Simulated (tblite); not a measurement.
# C4H8SSi2: the cost of one run

Computed with tblite 0.8.0 and PySCF 2.14.0, with density-fitted response routines of our own, on a single molecule in the gas phase. Atoms count from 0, in the outputs and in this text.

## Step 1: The molecule as given

15 atoms, charge 0, multiplicity 1; geometry from: force field or distance geometry start.

Bonds of the start (Å): C0–C1 1.20, C1–Si2 1.84, Si2–C3 1.84, C3–C4 1.33, C4–S5 1.78, S5–Si6 2.15, C0–H7 1.07, Si2–H8 1.48, Si2–H9 1.47, C3–H10 1.09, C4–H11 1.08, Si6–H12 1.47, Si6–H13 1.48, Si6–H14 1.47.

## Step 2: Geometry optimisation with GFN2-xTB

The job: settings as JSON, then the geometry in Å.

```
{"job": {"kind": "relax", "xc": "GFN2-xTB", "basis": "xTB"}, "charge": 0, "multiplicity": 1}
C     -2.988100     2.079700     0.041800
C     -2.590800     0.970100    -0.208400
Si    -1.970200    -0.730000    -0.545700
C     -0.167500    -0.839500    -0.170900
C      0.324900     0.047100     0.694800
S      2.041600     0.089700     1.176900
Si     3.211600    -0.231000    -0.602600
H     -3.367300     3.059700     0.258000
H     -2.675900    -1.719000     0.294800
H     -2.222500    -1.038600    -1.961300
H      0.460300    -1.610900    -0.607000
H     -0.354000     0.786900     1.102900
H      3.167600     1.048600    -1.331300
H      4.594900    -0.634200    -0.284700
H      2.530900    -1.270500    -1.384800
```

On the command line:

```bash
$ OMP_NUM_THREADS=1 python probes_run.py task.json out
```

One launch serves the whole session: the jobs run in the order shown.

Q: Estimate the wall time of this first job on 1 thread of Arm Neoverse V1, shared host.

About 1.6 s.
